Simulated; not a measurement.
**Sn3O: vibrations against volume**

The task, for Sn3O: derive Grüneisen parameters.

Computed with an electronic-structure code (DFT PBE, scalar-relativistic, plane waves, PAW, unless a step's input says otherwise).

6 further runs of the same task are left out: 6 set aside as unsound or not needed.

**1. The starting structure**

Symmetry: R-3c, No. 167, trigonal system. Conventional cell: a = 5.795 Å, b = 5.795 Å, c = 18.869 Å, α = 90.00°, β = 90.00°, γ = 120.00°. Sn (site symmetry 2) is surrounded by 2 O at 2.49 Å. Around O (site symmetry -3) lie 6 Sn at 2.49 Å.

Structure file:

```cif
data_structure
_symmetry_space_group_name_H-M 'R-3c:H'
_symmetry_Int_Tables_number 167
_cell_length_a 5.7952
_cell_length_b 5.7952
_cell_length_c 18.8685
_cell_angle_alpha 90.000
_cell_angle_beta 90.000
_cell_angle_gamma 120.000
_cell_volume 548.78
loop_
_atom_site_label
_atom_site_type_symbol
_atom_site_symmetry_multiplicity
_atom_site_Wyckoff_symbol
_atom_site_fract_x
_atom_site_fract_y
_atom_site_fract_z
_atom_site_occupancy
Sn1 Sn 18 e 0.33146 0.00000 0.25000 1
O1 O 6 b 0.66667 0.33333 0.33333 1
```

This is a trial structure built by rule; it need not be a known or stable form of this composition.

It is the result of an earlier relaxation at this level (volume 22.87 Å³/atom; gap on the mesh: none (metal)).

It is a trial structure (swap of Zr by Sn in Zr3O), so another structure or a mixture of phases may lie lower.

**2. The cell at 0.98 of its volume**

input.yaml reads:

```yaml
crystal:
  lattice:
    - [2.8781295322, 1.6616888602, 6.2472962931]
    - [-2.8781295322, 1.6616888602, 6.2472962931]
    - [0.0, -3.3233777204, 6.2472962931]
  atoms:
    - { symbol: Sn, position: [0.0814622179, 0.4185377821, 0.75] }
    - { symbol: Sn, position: [0.75, 0.0814622179, 0.4185377821] }
    - { symbol: Sn, position: [0.4185377821, 0.75, 0.0814622179] }
    - { symbol: Sn, position: [0.9185377821, 0.5814622179, 0.25] }
    - { symbol: Sn, position: [0.25, 0.9185377821, 0.5814622179] }
    - { symbol: Sn, position: [0.5814622179, 0.25, 0.9185377821] }
    - { symbol: O, position: [0.5, 0.5, 0.5] }
    - { symbol: O, position: [0.0, 0.0, 0.0] }
basis:
  ecutwfc: 420
kpoints:
  mp_grid: { grid: [6, 6, 6] }
hamiltonian:
  xc: pbe
scf:
  occupations: { method: fermi_dirac, width: 0.15 }
output:
  forces: true
  stress: true
  eigenvalues: true
relax:
  adjacent_minimum: "off"
  f_tol: 0.001
  max_steps: 60
  cell: { stress_tol: 0.01, fix: [volume] }
```

On the command line:

```bash
$ dft run input.yaml --threads 2 --pin off --max-ram 7168MiB --backend cpu --events-out ev --progress --plain --runs-dir out
```

What it wrote:

```text
Warning: RAYON_NUM_THREADS=2 ignored (pool sized by the plan → 2); use --threads N
band count auto-derived: 59 (N_el = 96.0; filled up to band 48; 58 by the electrons, moments and atoms)
Engine: dft, x86_64-unknown-linux-gnu
Pseudopotentials: kind: paw
Pseudopotential: Sn, paw, valence charge 14, recommended cutoff 420 eV (normal), Sn.paw
Pseudopotential: O, paw, valence charge 6, recommended cutoff 420 eV (normal), O.paw
Functional definition: PBE
  parameter kappa = 0.804
  parameter beta = 0.06672455060314922
  exchange = pbe_x(kappa = kappa, mu = beta*pi^2/3)
  correlation = pbe_c(beta = beta)
Crystal: 8 atoms, lattice volume = 179.268 Å³
Basis set: ecut = 420 eV, 3519 PW (Γ), exchange–correlation on 96×96×96 points (8 copies of the dense FFT grid, shifted against one another)
Bands: 59, of which v1, the nominal top of the filled ones, is band 48 counted from 1 (47 counted from 0)
Symmetry: 12 space group operations
Space group: R-3c (ITA 167), of the structure as read, at distance tolerance 5.6e-5 Å
k-points: 32 of 216
Non-local potential: Sn, projectors of the file, l = 0: 2, l = 1: 2, l = 2: 2, l = 3: 2
Non-local potential: O, projectors of the file, l = 0: 2, l = 1: 2, l = 2: 1
PAW form: soft (Blöchl's): semilocal exchange-correlation on the pseudo side does not see the compensation charge
PAW one-centre angular grid: Sn, 590 points (default); XC on 64 Gauss nodes
PAW one-centre angular grid: O, 110 points (default); XC on 64 Gauss nodes
Initial density: superposition of atomic densities (neutral atoms: chi_scale 0, normalization atom), corrected by the library's trained network
Initial wavefunctions: pseudopotential atomic-orbital guess
Functional: x = pbe(κ = 0.804, μ = 0.2195149727645171), c = pbe(β = 0.06672455060314922)
SCF iter   1: F=—  HF=-37277.164173 eV  |F-HF|=—  |Δ(HF+E_count)|=         —  Δρ=4.57e-3  dr2=7.41e-2  ethr=1.77e-3  ⟨swp⟩=7.3  Hψ=7476  notcnv=0
preconditioner: auto → Kerker (q_TF=auto, 2.459 Å⁻¹)  [metal: Δε(μ)=0.043 eV  Ē_g=18.417 eV  σ=0.150 eV  W_gap=0.07  n_scr=46 (ndim 8)  ℏωp=27.2 eV  f_vac=0.000  D(μ)=4.24/eV (n_scr^D=22)]
SCF iter   2: F=—  HF=-37277.152468 eV  |F-HF|=—  |Δ(HF+E_count)|=   1.17e-2  Δρ=2.30e-3  dr2=2.50e-2  ethr=7.72e-5  ⟨swp⟩=1.0  Hψ=2176  notcnv=0
SCF iter   3: F=—  HF=-37277.148060 eV  |F-HF|=—  |Δ(HF+E_count)|=   4.41e-3  Δρ=8.70e-4  dr2=2.09e-3  ethr=2.60e-5  ⟨swp⟩=3.0  Hψ=3535  notcnv=0
SCF iter   4: F=—  HF=-37277.147233 eV  |F-HF|=—  |Δ(HF+E_count)|=   8.28e-4  Δρ=3.39e-4  dr2=4.17e-4  ethr=2.17e-6  ⟨swp⟩=2.0  Hψ=3453  notcnv=0
SCF iter   5: F=—  HF=-37277.147130 eV  |F-HF|=—  |Δ(HF+E_count)|=   1.03e-4  Δρ=1.13e-4  dr2=1.94e-5  ethr=4.34e-7  ⟨swp⟩=3.0  Hψ=3873  notcnv=0
SCF iter   6: F=—  HF=-37277.147153 eV  |F-HF|=—  |Δ(HF+E_count)|=   2.27e-5  Δρ=1.85e-5  dr2=7.88e-7  ethr=2.02e-8  ⟨swp⟩=2.0  Hψ=3428  notcnv=0
SCF iter   7: F=-37277.147153 eV  HF=-37277.147153 eV  |F-HF|=1.52e-9  |Δ(HF+E_count)|=   1.43e-7  Δρ=5.07e-6  dr2=5.87e-8  ethr=1.04e-10  ⟨swp⟩=7.8  Hψ=7589  notcnv=0
SCF 1 converged in 7 iterations: F = -37277.147153 eV  dr2 = 5.87e-8
relax step   1: F+E_penalty+E_count = -37277.14715283 eV  Δ(F+E_penalty+E_count) = +0.000e0 eV  max|allowed force component| = 4.794e-2 eV/Å  Δτ_max = 0.0000 Å  P = +1.253 GPa  Ω = 179.268 Å³  fix = [volume]  reactions: volume +1.253 GPa  (7 SCF iters, dr2 threshold 1.00e-7 eV, accepted)
Initial density: handed on by an earlier stage of this run
Initial wavefunctions: those handed on with the density
iter 1 solved again at ethr=8.38e-6 eV; its pass at ethr=3.10e-3 eV (dr2=8.05e-3 eV) is discarded
SCF iter   1: F=—  HF=-37277.141662 eV  |F-HF|=—  |Δ(HF+E_count)|=         —  Δρ=1.90e-3  dr2=8.25e-3  ethr=8.38e-6  ⟨swp⟩=2.0  Hψ=8075  notcnv=0
preconditioner: auto → Kerker (q_TF=auto, 2.459 Å⁻¹)  [metal: Δε(μ)=0.037 eV  Ē_g=18.418 eV  σ=0.150 eV  W_gap=0.06  n_scr=46 (ndim 8)  ℏωp=27.2 eV  f_vac=0.000  D(μ)=4.19/eV (n_scr^D=22)]
SCF iter   2: F=—  HF=-37277.140412 eV  |F-HF|=—  |Δ(HF+E_count)|=   1.25e-3  Δρ=9.16e-4  dr2=2.26e-3  ethr=8.38e-6  ⟨swp⟩=1.0  Hψ=1888  notcnv=0
SCF iter   3: F=—  HF=-37277.140067 eV  |F-HF|=—  |Δ(HF+E_count)|=   3.45e-4  Δρ=2.05e-4  dr2=1.27e-4  ethr=2.35e-6  ⟨swp⟩=2.3  Hψ=2704  notcnv=0
SCF iter   4: F=—  HF=-37277.140073 eV  |F-HF|=—  |Δ(HF+E_count)|=   6.21e-6  Δρ=6.87e-5  dr2=9.99e-6  ethr=1.32e-7  ⟨swp⟩=2.0  Hψ=2355  notcnv=0
SCF iter   5: F=—  HF=-37277.140072 eV  |F-HF|=—  |Δ(HF+E_count)|=   1.66e-6  Δρ=1.67e-5  dr2=5.58e-7  ethr=1.04e-8  ⟨swp⟩=3.0  Hψ=3848  notcnv=0
SCF iter   6: F=-37277.140072 eV  HF=-37277.140072 eV  |F-HF|=7.08e-9  |Δ(HF+E_count)|=   1.66e-7  Δρ=5.24e-6  dr2=4.60e-8  ethr=1.50e-10  ⟨swp⟩=7.4  Hψ=7377  notcnv=0
SCF 2 converged in 6 iterations: F = -37277.140072 eV  dr2 = 4.60e-8
relax step   2: F+E_penalty+E_count = -37277.14007173 eV  Δ(F+E_penalty+E_count) = +7.081e-3 eV  max|allowed force component| = 1.233e-1 eV/Å  Δτ_max = 0.0352 Å  P = +0.846 GPa  Ω = 179.268 Å³  fix = [volume]  (6 SCF iters, dr2 threshold 1.44e-7 eV, rejected (line search))
Basis set: ecut = 420 eV, 3507 PW (Γ), exchange–correlation on 96×96×96 points (8 copies of the dense FFT grid, shifted against one another)
iter 1 solved again at ethr=3.19e-6 eV; its pass at ethr=3.10e-3 eV (dr2=3.06e-3 eV) is discarded
SCF iter   1: F=—  HF=-37277.149732 eV  |F-HF|=—  |Δ(HF+E_count)|=         —  Δρ=1.22e-3  dr2=3.05e-3  ethr=3.19e-6  ⟨swp⟩=2.8  Hψ=9119  notcnv=0
preconditioner: auto → Kerker (q_TF=auto, 2.459 Å⁻¹)  [metal: Δε(μ)=0.042 eV  Ē_g=18.440 eV  σ=0.150 eV  W_gap=0.07  n_scr=46 (ndim 8)  ℏωp=27.2 eV  f_vac=0.000  D(μ)=4.26/eV (n_scr^D=22)]
SCF iter   2: F=—  HF=-37277.149254 eV  |F-HF|=—  |Δ(HF+E_count)|=   4.78e-4  Δρ=5.67e-4  dr2=7.48e-4  ethr=3.18e-6  ⟨swp⟩=1.4  Hψ=2405  notcnv=0
SCF iter   3: F=—  HF=-37277.149139 eV  |F-HF|=—  |Δ(HF+E_count)|=   1.15e-4  Δρ=1.33e-4  dr2=5.25e-5  ethr=7.79e-7  ⟨swp⟩=2.6  Hψ=2876  notcnv=0
SCF iter   4: F=—  HF=-37277.149140 eV  |F-HF|=—  |Δ(HF+E_count)|=   7.78e-7  Δρ=3.93e-5  dr2=3.15e-6  ethr=5.47e-8  ⟨swp⟩=2.6  Hψ=3271  notcnv=0
SCF iter   5: F=—  HF=-37277.149157 eV  |F-HF|=—  |Δ(HF+E_count)|=   1.71e-5  Δρ=1.01e-5  dr2=2.03e-7  ethr=3.28e-9  ⟨swp⟩=2.2  Hψ=3418  notcnv=0
SCF iter   6: F=—  HF=-37277.149157 eV  |F-HF|=—  |Δ(HF+E_count)|=   5.45e-8  Δρ=2.98e-6  dr2=1.69e-8  ethr=2.11e-10  ⟨swp⟩=2.3  Hψ=2811  notcnv=0
SCF iter   7: F=—  HF=-37277.149157 eV  |F-HF|=—  |Δ(HF+E_count)|=   5.27e-9  Δρ=5.78e-7  dr2=4.44e-10  ethr=1.76e-11  ⟨swp⟩=3.0  Hψ=3859  notcnv=0
SCF iter   8: F=—  HF=-37277.149157 eV  |F-HF|=—  |Δ(HF+E_count)|=  1.16e-10  Δρ=1.66e-7  dr2=4.77e-11  ethr=1.00e-12  ⟨swp⟩=2.1  Hψ=3008  notcnv=0
SCF iter   9: F=—  HF=-37277.149157 eV  |F-HF|=—  |Δ(HF+E_count)|=    0.00e0  Δρ=4.70e-8  dr2=3.85e-12  ethr=1.00e-12  ⟨swp⟩=1.0  Hψ=1888  notcnv=0
SCF iter  10: F=-37277.149157 eV  HF=-37277.149157 eV  |F-HF|=7.28e-12  |Δ(HF+E_count)|=  7.28e-12  Δρ=1.70e-8  dr2=5.56e-13  ethr=1.00e-12  ⟨swp⟩=5.7  Hψ=7268  notcnv=0
SCF 3 converged in 10 iterations: F = -37277.149157 eV  dr2 = 5.56e-13
relax step   3: F+E_penalty+E_count = -37277.14915708 eV  Δ(F+E_penalty+E_count) = -2.004e-3 eV  max|allowed force component| = 1.886e-3 eV/Å  Δτ_max = 0.0120 Å  P = +1.099 GPa  Ω = 179.268 Å³  energy of the carried Pulay correction = -1.201e-16 eV  fix = [volume]  reactions: volume +1.099 GPa  (10 SCF iters, accepted)
[... 9 lines left out ...]
relax step   4: F+E_penalty+E_count = -37277.14930188 eV  Δ(F+E_penalty+E_count) = -1.448e-4 eV  max|allowed force component| = 1.661e-3 eV/Å  Δτ_max = 0.0022 Å  P = +1.070 GPa  Ω = 179.268 Å³  energy of the carried Pulay correction = -3.003e-17 eV  fix = [volume]  reactions: volume +1.070 GPa  (6 SCF iters, dr2 threshold 8.69e-9 eV, accepted)
[... 10 lines left out ...]
relax step   5: F+E_penalty+E_count = -37277.14931856 eV  Δ(F+E_penalty+E_count) = -1.668e-5 eV  max|allowed force component| = 1.628e-5 eV/Å  Δτ_max = 0.0002 Å  P = +1.067 GPa  Ω = 179.268 Å³  fix = [volume]  reactions: volume +1.067 GPa  (6 SCF iters, dr2 threshold 1.41e-9 eV, accepted)
[... 10 lines left out ...]
relax step   6: F+E_penalty+E_count = -37277.14940244 eV  Δ(F+E_penalty+E_count) = -8.387e-5 eV  max|allowed force component| = 5.172e-6 eV/Å  Δτ_max = 0.0000 Å  P = +1.067 GPa  Ω = 179.268 Å³  fix = [volume]  reactions: volume +1.067 GPa  stress off target by 1.88e-2 GPa on what of the cell is left free  SCF on the basis re-selected at this cell (its energy is not comparable with the rows above)  (6 SCF iters)
[... 10 lines left out ...]
relax step   7: F+E_penalty+E_count = -37277.14941183 eV  Δ(F+E_penalty+E_count) = -9.393e-6 eV  max|allowed force component| = 9.007e-5 eV/Å  Δτ_max = 0.0006 Å  P = +1.059 GPa  Ω = 179.268 Å³  energy of the carried Pulay correction = -5.137e-6 eV  fix = [volume]  reactions: volume +1.059 GPa  (6 SCF iters, dr2 threshold 8.83e-10 eV, accepted)
iter 1 solved again at ethr=4.11e-7 eV; its pass at ethr=3.10e-3 eV (dr2=3.94e-4 eV) is discarded
SCF iter   1: F=—  HF=-37277.149433 eV  |F-HF|=—  |Δ(HF+E_count)|=         —  Δρ=3.77e-6  dr2=1.47e-8  ethr=4.11e-7  ⟨swp⟩=3.0  Hψ=11655  notcnv=0
eigensolver tolerance schedule: the retry pair's looser diagonalisation over-reported the residual by 26782.11 of it (diagonalisation noise at an unbounded share of the residual, at the tolerance the schedule requests for it); recorded, not acted on — ethr = c·dr2/N_el stays at c = 1.0e-1
SCF iter   2: F=—  HF=-37277.149461 eV  |F-HF|=—  |Δ(HF+E_count)|=   2.86e-5  Δρ=2.11e-6  dr2=4.28e-9  ethr=1.53e-11  ⟨swp⟩=4.0  Hψ=5357  notcnv=0
SCF iter   3: F=—  HF=-37277.149461 eV  |F-HF|=—  |Δ(HF+E_count)|=  5.82e-11  Δρ=1.36e-6  dr2=1.66e-9  ethr=4.46e-12  ⟨swp⟩=1.0  Hψ=1888  notcnv=0
SCF iter   4: F=—  HF=-37277.149461 eV  |F-HF|=—  |Δ(HF+E_count)|=  6.18e-10  Δρ=1.93e-7  dr2=4.95e-11  ethr=1.73e-12  ⟨swp⟩=2.0  Hψ=2466  notcnv=0
SCF iter   5: F=—  HF=-37277.149461 eV  |F-HF|=—  |Δ(HF+E_count)|=  2.18e-11  Δρ=4.51e-8  dr2=6.11e-12  ethr=1.00e-12  ⟨swp⟩=1.0  Hψ=1888  notcnv=0
iter 6 did not close the SCF: its close was put off for the readings that it lacked (scf_convergence_deferred on its scf_iter line)
SCF iter   6: F=-37277.149461 eV  HF=-37277.149461 eV  |F-HF|=7.28e-12  |Δ(HF+E_count)|=  7.28e-12  Δρ=1.90e-8  dr2=8.42e-13  ethr=1.00e-12  ⟨swp⟩=1.0  Hψ=1888  notcnv=0
iter 7 did not close the SCF: its close was put off for the readings that it lacked (scf_convergence_deferred on its scf_iter line)
SCF iter   7: F=-37277.149461 eV  HF=-37277.149461 eV  |F-HF|=2.18e-11  |Δ(HF+E_count)|=  1.46e-11  Δρ=3.19e-9  dr2=3.26e-14  ethr=1.00e-12  ⟨swp⟩=1.0  Hψ=1888  notcnv=0
iter 8 did not close the SCF: its close was put off for the readings that it lacked (scf_convergence_deferred on its scf_iter line)
SCF iter   8: F=-37277.149461 eV  HF=-37277.149461 eV  |F-HF|=1.46e-11  |Δ(HF+E_count)|=    0.00e0  Δρ=2.50e-9  dr2=1.24e-14  ethr=1.00e-12  ⟨swp⟩=1.0  Hψ=1888  notcnv=0
iter 9 did not close the SCF: its close was put off for the readings that it lacked (scf_convergence_deferred on its scf_iter line)
SCF iter   9: F=-37277.149461 eV  HF=-37277.149461 eV  |F-HF|=0.00e0  |Δ(HF+E_count)|=  7.28e-12  Δρ=1.99e-9  dr2=6.63e-15  ethr=1.00e-12  ⟨swp⟩=1.0  Hψ=1888  notcnv=0
SCF iter  10: F=-37277.149461 eV  HF=-37277.149461 eV  |F-HF|=2.18e-11  |Δ(HF+E_count)|=  2.18e-11  Δρ=2.07e-10  dr2=7.52e-17  ethr=1.00e-12  ⟨swp⟩=3.0  Hψ=4939  notcnv=0
SCF 8 converged in 10 iterations: F = -37277.149461 eV  dr2 = 7.52e-17
relax step   8: F+E_penalty+E_count = -37277.14946139 eV  Δ(F+E_penalty+E_count) = -4.956e-5 eV  max|allowed force component| = 8.155e-5 eV/Å  Δτ_max = 0.0000 Å  P = +1.059 GPa  Ω = 179.268 Å³  fix = [volume]  reactions: volume +1.059 GPa  stress off target by 1.85e-3 GPa on what of the cell is left free  SCF on the basis re-selected at this cell (its energy is not comparable with the rows above)  (10 SCF iters)
basis re-selected at this cell: Δ(F+E_penalty+E_count) = -4.956e-5 eV, ΔP = -0.000 GPa vs the last step (what re-selecting the basis moved, of the pressure what is left beyond the Pulay correction that the steps carried, after the strain that the cell walked since its last selection, with what the two solves' SCF thresholds leave and, on support functions, any second-order correction that the steps lacked; it is no measure of the basis error at this ecutwfc). This SCF's stress stands 1.85e-3 GPa from its target on what of the cell is left free (relax.cell.stress_tol is 1.00e-2 GPa) and its largest allowed force component is 8.16e-5 eV/Å (relax.f_tol is 1.00e-3 eV/Å): within both
SCF converged after 10 iterations
Free energy (F): -37277.149461 eV
Harris-Foulkes:  -37277.149461 eV  (|F-HF|=2.18e-11)
Internal energy: -37276.835617 eV  (E = F + TS)
E sigma→0 (E₀):  -37276.992539 eV
Entropy (-TS):   -0.313844 eV (-39.231 meV/atom)
Fermi energy:    10.550342 eV
--- Per-component energies (eV) ---
  E_band       = -502.868500
  E_kinetic    = 1461.244546
  E_local      = -5731.147889  (includes V_loc(G=0)·N_el)
  E_nonlocal   = -100.268540
  E_hartree    = 3407.223248
  E_xc         = -2444.908852
  E_vxc        = -765.693646  (∫ρ·V_xc dr)
  E_paw        = -25120.418060  (= ΣΔE_a)
  E_vpaw       = -2181.454106  (= ΣTr[D̂ρ^β])
  E_aug_tail   = 0.004639  (compensation charges beyond the density's cutoff)
  E_ewald      = -8748.564708
  E_smearing   = -0.313844  (= −TS)
  E_closure    = 0.000000  (closes the sum)
  Σ components = -37277.149461   (vs F -37277.149461, Δ=0.00e0)
--- Forces (eV/Å), atoms counted from 1 ---
  atom   1  Sn    -0.00008155    -0.00000000     0.00000000
  atom   2  Sn     0.00004078    -0.00007063     0.00000000
  atom   3  Sn     0.00004078     0.00007063     0.00000000
  atom   4  Sn     0.00008155     0.00000000    -0.00000000
  atom   5  Sn    -0.00004078     0.00007063    -0.00000000
  atom   6  Sn    -0.00004078    -0.00007063    -0.00000000
  atom   7  O      0.00000000     0.00000000     0.00000000
  atom   8  O     -0.00000000     0.00000000     0.00000000
  max |Σ_I F_I| component: 9.25e-18 eV/Å
--- Stress (GPa, compression-positive) ---
        1.060097       0.000000      -0.000000
        0.000000       1.060097       0.000000
       -0.000000       0.000000       1.057324
  P = ⅓ Tr σ = 1.0592 GPa (10.592 kbar)
--- Band table (eV; the first three rows and the last of 32) ---
  k-point 0: bands = ["-11.2464", "-11.1788", "-11.1559", "-11.1465", "-11.1465", "-11.1414", "-11.1273", "-11.1273", "-11.1194", "-11.1002", "-11.1002", "-11.0902", "-11.0902", "-11.0807", "-11.0676", "-11.0676", "-11.0571", "-11.0571", "-11.0400", "-11.0397", "-11.0374", "-11.0341", "-11.0300", "-11.0300", "-11.0272", "-11.0272", "-11.0263", "-11.0263", "-10.9956", "-10.9956", "-7.8615", "-7.7391", "0.9969", "1.8179", "3.8558", "3.8558", "5.2866", "5.2866", "5.3745", "5.3745", "5.3747", "6.6043", "6.8667", "8.3196", "8.3196", "9.2259", "9.2259", "10.0532", "10.2826", "11.0468", "11.0468", "11.5367", "11.6484", "13.1927", "13.1927", "14.7705", "14.7705", "15.5571", "16.9363"]
  k-point 1: bands = ["-11.2497", "-11.1957", "-11.1563", "-11.1435", "-11.1387", "-11.1378", "-11.1265", "-11.1262", "-11.1148", "-11.1147", "-11.1039", "-11.0950", "-11.0931", "-11.0869", "-11.0845", "-11.0720", "-11.0637", "-11.0621", "-11.0533", "-11.0465", "-11.0450", "-11.0436", "-11.0269", "-11.0234", "-11.0181", "-11.0069", "-11.0023", "-10.9985", "-10.9957", "-10.9817", "-7.8500", "-7.7437", "1.0611", "1.9531", "3.4596", "3.7843", "4.5327", "4.6099", "5.4715", "5.6719", "6.1157", "6.9020", "7.3987", "8.1998", "8.4056", "8.6114", "9.3718", "10.2152", "10.4906", "10.5510", "11.8270", "11.9163", "12.8057", "12.8994", "13.3416", "14.4100", "14.5776", "15.7225", "15.9068"]
  k-point 2: bands = ["-11.2518", "-11.2252", "-11.1675", "-11.1672", "-11.1453", "-11.1389", "-11.1301", "-11.1217", "-11.1196", "-11.1128", "-11.1102", "-11.0971", "-11.0904", "-11.0782", "-11.0769", "-11.0663", "-11.0658", "-11.0653", "-11.0556", "-11.0473", "-11.0459", "-11.0434", "-11.0315", "-11.0222", "-11.0105", "-11.0012", "-10.9927", "-10.9778", "-10.9726", "-10.9702", "-7.8209", "-7.7592", "1.2975", "2.3269", "2.5938", "3.7024", "3.7688", "4.0524", "5.7731", "5.9756", "6.8567", "7.2982", "7.4145", "7.9262", "8.0246", "8.6023", "9.5030", "10.6556", "11.0365", "11.5457", "11.7846", "12.9764", "13.0689", "13.2827", "14.0216", "14.3802", "14.6066", "15.1984", "15.3379"]
  k-point 31: bands = ["-11.2318", "-11.2318", "-11.1481", "-11.1481", "-11.1361", "-11.1361", "-11.1361", "-11.1361", "-11.0879", "-11.0879", "-11.0879", "-11.0879", "-11.0765", "-11.0765", "-11.0643", "-11.0643", "-11.0643", "-11.0643", "-11.0493", "-11.0493", "-11.0362", "-11.0362", "-11.0362", "-11.0362", "-11.0293", "-11.0293", "-11.0097", "-11.0097", "-11.0097", "-11.0097", "-7.8009", "-7.8009", "1.2609", "1.2609", "4.1312", "4.1312", "4.1312", "4.1312", "6.1111", "6.1111", "7.3876", "7.3876", "7.3876", "7.3876", "8.8131", "8.8131", "9.8925", "9.8925", "9.8925", "9.8925", "9.9071", "9.9071", "13.5723", "13.5723", "13.5723", "13.5723", "13.9782", "13.9782", "17.6455"]
--- Relaxed structure (6 steps of the walk, 5 accepted, 2 SCFs on fresh bases) ---
  F+E_penalty+E_count = -37277.14946139 eV   max|allowed force component| = 8.155e-5 eV/Å   (the final SCF, on the basis selected at the relaxed cell)
  cell:  # Å, volume = 179.2683 Å³
    - [2.888145570914236, 1.6674716228261592, 6.204040398574553]
    - [-2.888145570914236, 1.6674716228261592, 6.204040398574553]
    - [-9.880539161507652e-34, -3.3349432456523185, 6.204040398574553]
  atoms:
    - { symbol: Sn, position: [0.07886664268199522, 0.42113335731800483, 0.75] }
    - { symbol: Sn, position: [0.75, 0.07886664268199517, 0.42113335731800483] }
    - { symbol: Sn, position: [0.42113335731800483, 0.75, 0.07886664268199517] }
    - { symbol: Sn, position: [0.9211333573180047, 0.5788666426819951, 0.24999999999999994] }
    - { symbol: Sn, position: [0.24999999999999994, 0.9211333573180047, 0.5788666426819951] }
    - { symbol: Sn, position: [0.5788666426819952, 0.25, 0.9211333573180049] }
    - { symbol: O, position: [0.49999999999999994, 0.49999999999999994, 0.49999999999999994] }
    - { symbol: O, position: [-2.9416904903513234e-20, 6.475903126862206e-20, -3.534212636510873e-20] }
```

Wall time 88 s (2 threads of Intel Xeon Platinum 8488C (Sapphire Rapids), shared host); peak memory 0.72 GiB.

The steps of the relaxation:

| step | energy from step 1 (eV/cell) | largest force component (eV/Å) | pressure (GPa) | volume (Å³) |
| --- | --- | --- | --- | --- |
| 1 | 0.0000 | 0.0479 | 1.25 | 179.27 |
| 2 | 0.0071 | 0.1233 | 0.85 | 179.27 |
| 3 | -0.0020 | 0.0019 | 1.10 | 179.27 |
| 4 | -0.0021 | 0.0017 | 1.07 | 179.27 |
| 5 | -0.0022 | 0.0000 | 1.07 | 179.27 |
| 6 | -0.0022 | 0.0000 | 1.07 | 179.27 |
| 7 | -0.0023 | 0.0001 | 1.06 | 179.27 |
| 8 | -0.0023 | 0.0001 | 1.06 | 179.27 |

Step 1 is the start. Steps 6, 8 each repeat the geometry before them on a plane-wave basis chosen anew, so the energy can jump there without any move. Step 2 was tried and not accepted.

Lengths and angles in the start's conventional setting:

|  | before | after | change |
| --- | --- | --- | --- |
| a (Å) | 5.756 | 5.776 | +0.3 % |
| b (Å) | 5.756 | 5.776 | +0.3 % |
| c (Å) | 18.742 | 18.612 | -0.7 % |
| volume (Å³/atom) | 22.41 | 22.41 | 0.0 % |
| shortest distance (Å) | 2.478 | 2.483 | +0.2 % |
| space group (0.01 Å) | R-3c | R-3c | same |

Forces and stress were held to the start's 12 operations: a distortion of lower symmetry was not tested.

(Continued in part 2 of 4.)
